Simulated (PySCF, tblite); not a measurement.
# C₄H₁₅B₂P: geometry, infrared bands and NMR shifts

Wanted: the infrared bands and NMR shifts of C₄H₁₅B₂P (`[BH3-][PH2+]B(C)CCC`), by calculation.

The runs use tblite 0.8.0 and PySCF 2.14.0, with density-fitted response routines of our own; the level of theory stands in each step. All values are computed, except where a source is named. Atoms count from 0, in the outputs and in this text.

### 1 Starting geometry

22 atoms, charge 0, multiplicity 1; geometry from: force field or distance geometry start.

Bonds of the start (Å): B0–P1 1.89, P1–B2 1.88, B2–C3 1.61, B2–C4 1.58, C4–C5 1.50, C5–C6 1.53, B0–H7 1.21, B0–H8 1.18, B0–H9 1.20, P1–H10 1.42, P1–H11 1.40, C3–H12 1.11, C3–H13 1.12, C3–H14 1.10, C4–H15 1.13, C4–H16 1.14, C5–H17 1.09, C5–H18 1.10, C6–H19 1.10, C6–H20 1.10, C6–H21 1.13.

### 2 Geometry optimisation with GFN2-xTB

Job settings and geometry (Å):

```
{"job": {"kind": "relax", "xc": "GFN2-xTB", "basis": "xTB"}, "charge": 0, "multiplicity": 1}
B     -3.096400    -1.035500    -0.303800
P     -1.553800    -0.928500     0.775700
B     -0.454400     0.401100     0.020000
C     -1.202800     1.804600    -0.251800
C      1.101600     0.472400     0.256700
C      1.888000    -0.528300    -0.528400
C      3.356900    -0.285700    -0.162700
H     -2.998000    -0.249800    -1.220300
H     -3.291100    -2.119500    -0.737200
H     -4.051200    -0.637100     0.313700
H     -2.021800    -0.462100     2.036900
H     -0.919600    -2.161900     0.932700
H     -2.298100     1.633500    -0.329200
H     -1.026400     2.394100     0.678100
H     -0.761200     2.258500    -1.149800
H      1.363900     0.440700     1.357100
H      1.450200     1.486200    -0.118800
H      1.799100    -0.409500    -1.612300
H      1.593300    -1.540600    -0.198600
H      4.054100    -0.600800    -0.952800
H      3.545500    -0.738500     0.822500
H      3.511800     0.826000    -0.029400
```

Command:

```
$ OMP_NUM_THREADS=1 python probes_run.py task.json out
```

This one command runs all jobs of the session in turn.

The program printed:

```text
step      E/eV     max force
  0    -575.30409    1.911
  1    -575.58248    1.488
  2    -575.82226    0.954
  3    -575.91541    0.609
  4    -575.98690    0.525
  5    -576.01343    0.452
  6    -576.04411    0.439
  7    -576.06719    0.387
  8    -576.08760    0.281
  9    -576.10327    0.250
 10    -576.11637    0.307
 11    -576.12784    0.342
 12    -576.13824    0.246
 13    -576.14639    0.198
 14    -576.15266    0.186
 15    -576.15815    0.218
 16    -576.16385    0.235
 17    -576.17036    0.204
 18    -576.17766    0.232
 19    -576.18534    0.202
 20    -576.19299    0.226
 21    -576.20058    0.259
 22    -576.20882    0.220
 23    -576.21791    0.199
 24    -576.22633    0.250
 25    -576.23325    0.251
 26    -576.23966    0.207
 27    -576.24643    0.226
 28    -576.25372    0.201
 29    -576.26018    0.147
 30    -576.26403    0.143
 31    -576.26637    0.108
 32    -576.26870    0.130
 33    -576.27140    0.165
 34    -576.27456    0.171
 35    -576.27783    0.171
 36    -576.28110    0.148
 37    -576.28454    0.151
 38    -576.28930    0.155
 39    -576.29287    0.153
 40    -576.29633    0.144
 41    -576.29864    0.104
 42    -576.30088    0.121
 43    -576.30353    0.154
 44    -576.30711    0.146
 45    -576.31116    0.151
 46    -576.31476    0.118
 47    -576.31750    0.108
 48    -576.32027    0.114
 49    -576.32403    0.177
 50    -576.32801    0.203
 51    -576.33192    0.151
 52    -576.33529    0.124
 53    -576.33853    0.098
 54    -576.34009    0.101
 55    -576.34234    0.074
 56    -576.34367    0.081
 57    -576.34532    0.095
 58    -576.34737    0.107
 59    -576.35039    0.128
 60    -576.35364    0.129
 61    -576.35679    0.209
 62    -576.35987    0.123
 63    -576.36360    0.153
 64    -576.36647    0.198
 65    -576.37231    0.222
 66    -576.37853    0.206
 67    -576.38608    0.234
 68    -576.39246    0.194
 69    -576.39735    0.194
 70    -576.39355    0.437
 71    -576.40627    0.185
 72    -576.41007    0.128
 73    -576.41535    0.180
 74    -576.41693    0.146
 75    -576.41915    0.097
 76    -576.42091    0.071
 77    -576.42242    0.104
 78    -576.42385    0.083
 79    -576.42552    0.097
 80    -576.42888    0.125
 81    -576.43085    0.110
 82    -576.43400    0.098
 83    -576.43658    0.095
 84    -576.43933    0.094
 85    -576.44108    0.130
 86    -576.44008    0.203
 87    -576.44339    0.088
 88    -576.44430    0.061
 89    -576.44802    0.136
 90    -576.44952    0.166
 91    -576.45292    0.128
 92    -576.45482    0.076
 93    -576.45633    0.078
 94    -576.45747    0.127
 95    -576.45879    0.103
 96    -576.46019    0.070
 97    -576.46150    0.089
 98    -576.46269    0.089
 99    -576.46456    0.122
100    -576.46626    0.081
101    -576.46760    0.077
102    -576.46899    0.095
103    -576.47092    0.117
104    -576.47346    0.128
105    -576.47538    0.096
106    -576.47665    0.078
107    -576.47784    0.084
108    -576.47964    0.084
109    -576.48137    0.064
110    -576.48292    0.076
111    -576.48414    0.072
112    -576.48530    0.078
113    -576.48649    0.070
114    -576.48784    0.063
115    -576.48893    0.071
116    -576.48985    0.060
117    -576.49054    0.056
118    -576.49124    0.050
119    -576.49214    0.068
120    -576.49307    0.066
121    -576.49380    0.054
122    -576.49424    0.035
123    -576.49462    0.036
124    -576.49499    0.039
125    -576.49540    0.047
126    -576.49576    0.044
127    -576.49618    0.039
128    -576.49669    0.043
129    -576.49720    0.045
130    -576.49757    0.045
131    -576.49781    0.037
132    -576.49800    0.042
133    -576.49815    0.034
134    -576.49828    0.031
135    -576.49839    0.026
136    -576.49849    0.020
137    -576.49859    0.023
138    -576.49870    0.028
139    -576.49886    0.040
140    -576.49907    0.041
141    -576.49933    0.042
142    -576.49960    0.036
143    -576.49984    0.028
144    -576.50005    0.032
145    -576.50021    0.023
146    -576.50032    0.020
147    -576.50038    0.016
148    -576.50044    0.016
149    -576.50050    0.017
150    -576.50058    0.017
151    -576.50068    0.020
152    -576.50079    0.027
153    -576.50093    0.030
154    -576.50107    0.029
155    -576.50117    0.026
156    -576.50123    0.018
157    -576.50127    0.019
158    -576.50132    0.020
159    -576.50138    0.015
160    -576.50144    0.015
161    -576.50149    0.016
162    -576.50154    0.017
163    -576.50160    0.016
164    -576.50167    0.017
165    -576.50173    0.016
166    -576.50179    0.017
167    -576.50185    0.017
168    -576.50190    0.015
169    -576.50196    0.015
170    -576.50201    0.015
171    -576.50207    0.014
172    -576.50212    0.013
173    -576.50216    0.015
174    -576.50220    0.018
175    -576.50226    0.023
176    -576.50233    0.024
177    -576.50240    0.017
178    -576.50246    0.020
179    -576.50252    0.020
180    -576.50259    0.018
181    -576.50269    0.022
182    -576.50279    0.024
183    -576.50287    0.022
184    -576.50293    0.017
185    -576.50300    0.017
186    -576.50307    0.019
187    -576.50315    0.020
188    -576.50321    0.018
189    -576.50328    0.016
190    -576.50335    0.019
191    -576.50342    0.021
192    -576.50347    0.019
193    -576.50352    0.014
194    -576.50357    0.016
195    -576.50363    0.021
196    -576.50370    0.024
197    -576.50376    0.020
198    -576.50382    0.013
199    -576.50388    0.015
200    -576.50394    0.025
201    -576.50403    0.031
202    -576.50413    0.027
203    -576.50422    0.021
204    -576.50429    0.020
205    -576.50436    0.031
206    -576.50443    0.032
207    -576.50453    0.022
208    -576.50462    0.020
209    -576.50471    0.024
210    -576.50482    0.029
211    -576.50495    0.028
212    -576.50509    0.026
213    -576.50518    0.029
214    -576.50522    0.032
215    -576.50529    0.017
216    -576.50533    0.014
217    -576.50537    0.014
218    -576.50539    0.012
219    -576.50541    0.010
```

Step by step: (not every step is listed)

| step | energy from step 0 (eV) | largest force (eV/Å) |
| --- | --- | --- |
| 0 | 0.0000 | 1.9114 |
| 1 | -0.2784 | 1.4879 |
| 2 | -0.5182 | 0.9538 |
| 3 | -0.6113 | 0.6088 |
| 4 | -0.6828 | 0.5247 |
| 5 | -0.7093 | 0.4522 |
| 6 | -0.7400 | 0.4392 |
| 7 | -0.7631 | 0.3871 |
| 8 | -0.7835 | 0.2806 |
| 28 | -0.9496 | 0.2015 |
| 48 | -1.0162 | 0.1140 |
| 68 | -1.0884 | 0.1944 |
| 88 | -1.1402 | 0.0611 |
| 108 | -1.1756 | 0.0839 |
| 128 | -1.1926 | 0.0428 |
| 148 | -1.1964 | 0.0161 |
| 168 | -1.1978 | 0.0154 |
| 188 | -1.1991 | 0.0177 |
| 208 | -1.2005 | 0.0204 |
| 214 | -1.2011 | 0.0319 |
| 215 | -1.2012 | 0.0170 |
| 216 | -1.2012 | 0.0136 |
| 217 | -1.2013 | 0.0140 |
| 218 | -1.2013 | 0.0124 |
| 219 | -1.2013 | 0.0096 |

Distances of close pairs at the start and the end, largest changes first:

| bond | before (Å) | after (Å) | change (Å) |
| --- | --- | --- | --- |
| B0–P1 | 1.886 | 1.934 | +0.048 |
| B2–C3 | 1.614 | 1.571 | -0.043 |
| C4–H16 | 1.136 | 1.094 | -0.042 |
| C6–H21 | 1.130 | 1.088 | -0.042 |
| C4–C5 | 1.495 | 1.534 | +0.039 |
| P1–H10 | 1.424 | 1.387 | -0.037 |
| C4–H15 | 1.132 | 1.098 | -0.034 |
| C3–H13 | 1.115 | 1.088 | -0.027 |

The final coordinates are the input of the step that follows.

### 3 Infrared spectrum with GFN2-xTB

Job settings and geometry (Å):

```
{"job": {"kind": "ir", "xc": "GFN2-xTB", "basis": "xTB"}, "charge": 0, "multiplicity": 1}
B     -2.341351    -1.429339    -0.900319
P     -1.576029    -0.723587     0.729306
B     -0.531480     0.827059     0.541272
C     -1.283878     2.201934     0.437581
C      1.031485     0.723406     0.359609
C      1.509363    -0.528063    -0.388310
C      3.029441    -0.602567    -0.463248
H     -1.409058    -1.718774    -1.585697
H     -3.012105    -2.358132    -0.579387
H     -2.966162    -0.509236    -1.338435
H     -2.529483    -0.401621     1.683480
H     -0.858735    -1.616571     1.510054
H     -2.190711     2.257511     1.038859
H     -0.666989     3.069734     0.662900
H     -1.604960     2.314854    -0.600930
H      1.484779     0.707584     1.359199
H      1.449576     1.606539    -0.131770
H      1.096819    -0.518257    -1.398941
H      1.125530    -1.422874     0.111734
H      3.342119    -1.486502    -1.014144
H      3.462681    -0.648254     0.534245
H      3.428739     0.274542    -0.968690
```

The program printed:

```text
mode    cm-1     km/mol
  1      29.8      0.22
  2      65.2      6.10
  3      74.2      0.11
  4      87.8      5.67
  5     104.7      1.75
  6     140.3      2.05
  7     159.3      1.66
  8     230.5      0.79
  9     236.3      0.10
 10     278.1      0.99
 11     338.2      1.44
 12     373.6      0.63
 13     423.5      2.12
 14     523.5      3.34
 15     586.1      0.95
 16     625.9     18.93
 17     679.3      6.21
 18     695.9      1.26
 19     786.8     39.78
 20     817.6     21.95
 21     837.8     14.42
 22     841.5     17.43
 23     854.8      0.34
 24     946.4      4.33
 25     986.6     28.78
 26    1044.9     84.48
 27    1081.3    284.40
 28    1097.0     43.36
 29    1106.6     60.95
 30    1120.6     21.61
 31    1137.1     90.55
 32    1201.7     30.03
 33    1210.9      4.80
 34    1213.4     41.38
 35    1260.7      9.79
 36    1286.9      5.07
 37    1350.8     18.19
 38    1378.8     35.55
 39    1416.4      1.41
 40    1464.2      9.75
 41    1467.9      1.93
 42    1482.9      1.26
 43    1489.1      0.17
 44    1503.8      2.99
 45    1505.7      1.84
 46    2319.5    158.60
 47    2332.0    233.40
 48    2402.8    194.22
 49    2430.4    149.28
 50    2453.5    167.20
 51    2909.5     18.70
 52    2943.4     44.31
 53    2964.8     47.75
 54    2975.4      9.70
 55    2986.7     20.04
 56    3012.4     26.07
 57    3025.2     52.27
 58    3028.6     10.37
 59    3030.4     53.14
 60    3039.1     33.70
```

The strongest bands and the atoms that carry them (share of the mass-weighted mode):

| cm⁻¹ | km/mol | atoms |
| --- | --- | --- |
| 1045 | 84.5 | B2 31 %, H15 11 % |
| 1081 | 284.4 | H8 26 %, H9 26 %, H7 26 %, B0 14 % |
| 1137 | 90.5 | B2 48 %, C4 13 % |
| 2320 | 158.6 | H11 53 %, H10 45 % |
| 2332 | 233.4 | H10 52 %, H11 44 % |
| 2403 | 194.2 | H9 86 % |
| 2430 | 149.3 | H7 86 % |
| 2454 | 167.2 | H8 91 % |

### 4 Nuclear shieldings: PBE0/pcSseg-1

Settings changed since step 3:

```diff
@@ -1,2 +1,2 @@
-{"job": {"kind": "ir", "xc": "GFN2-xTB", "basis": "xTB"}, "charge": 0, "multiplicity": 1}
+{"job": {"kind": "nmr", "xc": "PBE0", "basis": "pcSseg-1"}, "charge": 0, "multiplicity": 1}
 B     -2.341351    -1.429339    -0.900319
```

Level: GIAO PBE0/pcSseg-1 NMR shielding, non-relativistic, gas phase.

The program printed:

```text
coarse grid: 17440 points
cycle   1  E = -551.9106613547  dE =  4.182e-01  |g| = 5.582e-01  |ddm| = 3.875e+00
cycle   2  E = -551.8998520078  dE =  1.081e-02  |g| = 5.969e-01  |ddm| = 1.291e+00
cycle   3  E = -552.0073068904  dE = -1.075e-01  |g| = 3.803e-02  |ddm| = 6.853e-01
cycle   4  E = -552.0076145337  dE = -3.076e-04  |g| = 1.807e-02  |ddm| = 5.741e-02
cycle   5  E = -552.0077000462  dE = -8.551e-05  |g| = 4.798e-03  |ddm| = 2.152e-02
cycle   6  E = -552.0077061954  dE = -6.149e-06  |g| = 7.791e-04  |ddm| = 5.583e-03
final grid: 159760 points
cycle   7  E = -552.0477545321  dE = -5.265e-05  |g| = 9.447e-03  |ddm| = 3.380e-02
cycle   8  E = -552.0477498436  dE =  4.688e-06  |g| = 1.040e-02  |ddm| = 1.732e-02
cycle   9  E = -552.0477782413  dE = -2.840e-05  |g| = 4.873e-04  |ddm| = 9.334e-03
cycle  10  E = -552.0477783013  dE = -6.003e-08  |g| = 1.440e-04  |ddm| = 6.547e-04
cycle  11  E = -552.0477783064  dE = -5.035e-09  |g| = 4.783e-05  |ddm| = 1.783e-04
cycle  12  E = -552.0477783070  dE = -6.216e-10  |g| = 8.169e-06  |ddm| = 5.765e-05
converged SCF energy = -552.0477783070

GIAO shielding tensors (ppm)
atom      isotropic    diamagn.    paramagn.     s11        s22        s33       span
  0 B      153.154     189.544     -36.390    149.192    153.098    157.172      7.980
  1 P      451.269     970.198    -518.929    414.185    433.046    506.575     92.390
  2 B        3.647     194.190    -190.543    -66.410    -43.725    121.077    187.486
  3 C      166.586     253.362     -86.776    141.718    172.666    185.373     43.655
  4 C      145.983     255.208    -109.225    122.275    146.706    168.968     46.693
  5 C      163.281     250.016     -86.735    152.065    165.857    171.920     19.855
  6 C      166.857     245.010     -78.153    153.338    159.927    187.306     33.968
  7 H       30.910      29.778       1.132     26.480     31.410     34.839      8.359
  8 H       30.536      29.118       1.418     26.955     28.374     36.280      9.325
  9 H       30.966      29.720       1.246     27.056     30.133     35.708      8.652
 10 H       28.018      31.371      -3.352     23.770     25.630     34.655     10.885
 11 H       27.787      32.523      -4.736     22.975     27.099     33.287     10.312
 12 H       30.249      30.534      -0.286     25.803     30.034     34.908      9.105
 13 H       30.109      30.892      -0.784     26.038     29.297     34.991      8.952
 14 H       30.473      30.856      -0.383     26.937     28.867     35.615      8.678
 15 H       30.628      33.535      -2.907     27.539     29.248     35.098      7.559
 16 H       29.781      34.583      -4.802     25.817     29.885     33.641      7.823
 17 H       30.220      33.696      -3.476     25.162     30.432     35.066      9.903
 18 H       30.137      34.507      -4.371     24.225     30.137     36.048     11.824
 19 H       30.268      27.839       2.428     25.437     27.721     37.646     12.209
 20 H       30.774      29.081       1.693     27.020     28.757     36.546      9.527
 21 H       30.724      28.935       1.789     26.532     28.866     36.773     10.241
```

Wall time 32 s (1 thread of Arm Neoverse V1, shared host); peak memory 0.91 GiB.

Shifts follow as δ = σ(reference) − σ, with reference shieldings (ppm) from runs at the same level and on the same kind of geometry: 1H TMS 31.72, 13C TMS 186.9, 31P H3PO4 318.4, 11B BF3·OEt2 100.1. The references are single molecules in the gas phase, so shifts against H2O, NH3, PH3, H3PO4 or CFCl3 are not on the usual liquid scales and can be off by tens of ppm. Atoms listed in one row are averaged.

| atoms | environment | σ (ppm) | δ (ppm) | δ scaled to CDCl3 |
| --- | --- | --- | --- | --- |
| C4 | sp3 CH2 bonded to B | 146.0 | 40.9 | 38.0 |
| C5 | sp3 CH2 | 163.3 | 23.6 | 21.2 |
| C3 | methyl carbon bonded to B | 166.6 | 20.3 | 17.9 |
| C6 | methyl carbon | 166.9 | 20.1 | 17.7 |
| H10, H11 | hydrogen on a phosphorus bonded to 2 B | 27.90 | 3.81 | – |
| H17, H18 | hydrogen on an sp3 CH2 | 30.18 | 1.54 | 1.56 |
| H15, H16 | hydrogen on an sp3 CH2 bonded to B | 30.20 | 1.51 | 1.53 |
| H12, H13, H14 | hydrogen on a methyl carbon bonded to B | 30.28 | 1.44 | 1.46 |
| H19, H20, H21 | hydrogen on a methyl carbon | 30.59 | 1.13 | 1.17 |
| H7, H8, H9 | hydrogen on a boron bonded to P | 30.80 | 0.91 | – |
| B2 | boron bonded to 2 C, P | 3.6 | 96.4 | – |
| B0 | boron bonded to P, 3 H | 153.2 | -53.1 | – |
| P1 | phosphorus bonded to 2 B, 2 H | 451.3 | -132.9 | – |

The scaled column applies a straight-line fit of computed shieldings to shifts measured in CDCl3 (root-mean-square error 0.16 ppm for H, 1.9 ppm for C).

Charges from the same density, by scheme (e):

| atoms | Mulliken | IAO | Hirshfeld | ESP fit |
| --- | --- | --- | --- | --- |
| B0 | -0.26 | -0.64 | -0.15 | -0.07 |
| P1 | 0.00 | 0.58 | 0.25 | 0.18 |
| B2 | 0.34 | 0.16 | 0.19 | 0.32 |
| C3 | -0.50 | -0.57 | -0.19 | -0.59 |
| C4 | -0.45 | -0.39 | -0.14 | -0.29 |
| C5 | -0.31 | -0.24 | -0.06 | 0.19 |
| C6 | -0.25 | -0.41 | -0.12 | -0.51 |

Mayer bond orders: B0–P1 0.78, P1–B2 0.96, B2–C3 1.09, B2–C4 1.02, C4–C5 1.03, C5–C6 1.07.

### 5 Results

| quantity | value |
| --- | --- |
| strongest single infrared mode (GFN2-xTB) | 1081 cm⁻¹, 284 km/mol |
| zero-point energy (GFN2-xTB) | 113.5 kcal/mol |
| 13C shifts against TMS (PBE0/pcSseg-1) | 40.9, 23.6, 20.3, 20.1 ppm |
| 1H shifts against TMS (PBE0/pcSseg-1, means over atoms taken as alike) | 3.81, 1.54, 1.51, 1.44, 1.13, 0.91 ppm |
| 11B shifts against BF3·OEt2 (PBE0/pcSseg-1) | 96.4, -53.1 ppm |
| 31P shifts against H3PO4 (PBE0/pcSseg-1) | -132.9 ppm |

In words: The optimisation took 219 steps and gained 1.201 eV; among the close pairs (by a distance rule), B0–P1 changed most, from 1.886 to 1.934 Å. No mode is imaginary among the 60: a minimum at this level. The strongest single mode, at 1081 cm⁻¹, moves mainly H8, H9 and H7. Unscaled tight-binding wavenumbers are off by several per cent, some by more. Its intensities can rank the bands wrongly. At PBE0/pcSseg-1: The largest span, 187 ppm, is at B2, where the paramagnetic term is -191 ppm.
